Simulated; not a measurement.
Working through vertical energies of changing the electron count of C3H6SiTe, SMILES [SiH3]CC1=C[Te]1

Program: an electronic-structure code, Python API.

The cells in order, each with its output:

**Cell 1**
```python
import dft


def single_point(molecule, charge=0, unpaired=0):
    calc = molecule.calculation().basis(gaussian="def2-SVPD").functional("b3lyp")
    if charge:
        calc = calc.charge(charge)
    if unpaired:
        calc = calc.spin("collinear", total=unpaired)
    return calc.run().report["free_energy_ev"]

geometry_ang = [
    ("Si", (-0.7363, 0.1825, 1.4805)),
    ("C", (0.6693, -0.3362, 0.444)),
    ("C", (0.4519, 0.0903, -0.9853)),
    ("C", (0.315, -0.3292, -2.326)),
    ("Te", (0.3689, 1.6577, -2.2381)),
    ("H", (-0.8912, 1.7087, 1.4054)),
    ("H", (-1.9895, -0.3742, 0.9424)),
    ("H", (-0.5536, -0.1759, 2.8576)),
    ("H", (0.7567, -1.4218, 0.5365)),
    ("H", (1.6045, 0.1228, 0.8685)),
    ("H", (0.0698, -1.1817, -2.965)),
]
mol = dft.Crystal.molecule()
for symbol, xyz in geometry_ang:
    mol = mol.atom(symbol, xyz)
```

**Cell 2**
```python
# total-energy differences at one geometry
parent = single_point(mol, 0, 0)
cation = single_point(mol, 1, 1)
print(f"E(N)   = {parent:.5f} eV")
print(f"E(N-1) = {cation:.5f} eV  (1 unpaired)")
print(f"vertical ionisation energy {cation - parent:.3f} eV")
anion = single_point(mol, -1, 1)
print(f"E(N+1) = {anion:.5f} eV  (1 unpaired)")
print(f"vertical electron affinity {parent - anion:.3f} eV" + ("" if anion < parent else " (unbound in this basis)"))
print(f"fundamental gap IP - EA = {cation + anion - 2 * parent:.3f} eV")
```
Output:
```text
E(N)   = -18374.32026 eV
E(N-1) = -18367.52998 eV  (1 unpaired)
vertical ionisation energy 6.790 eV
E(N+1) = -18374.01093 eV  (1 unpaired)
vertical electron affinity -0.309 eV (unbound in this basis)
fundamental gap IP - EA = 7.100 eV
```

At this unrelaxed geometry removing an electron costs 6.79 eV and an added one is unbound in this basis (by 0.31 eV).

Notes:
- Total energies depend on the basis set; only differences at equal settings carry meaning.
- The geometry is a force-field or estimated start, not a minimum of this method, and the basis set is short of its limit. All parts are taken at fixed geometry, without zero-point energy. At an unrelaxed start these energies can be a whole eV from those at the minimum, and a small affinity can change sign.
- def2 sets replace the cores of elements past krypton by effective core potentials.
- b3lyp holds the VWN-RPA fit, as in Gaussian; the form of ORCA and Turbomole is b3lyp5.
- A negative electron affinity means that the anion is unbound here; its size hangs on the basis and tends to about zero as the basis grows, and so does its part in any gap built on it.
- It ran for 2.4 min on 1 thread of Arm Neoverse V2, with other jobs on the host, peak memory 0.94 GiB.
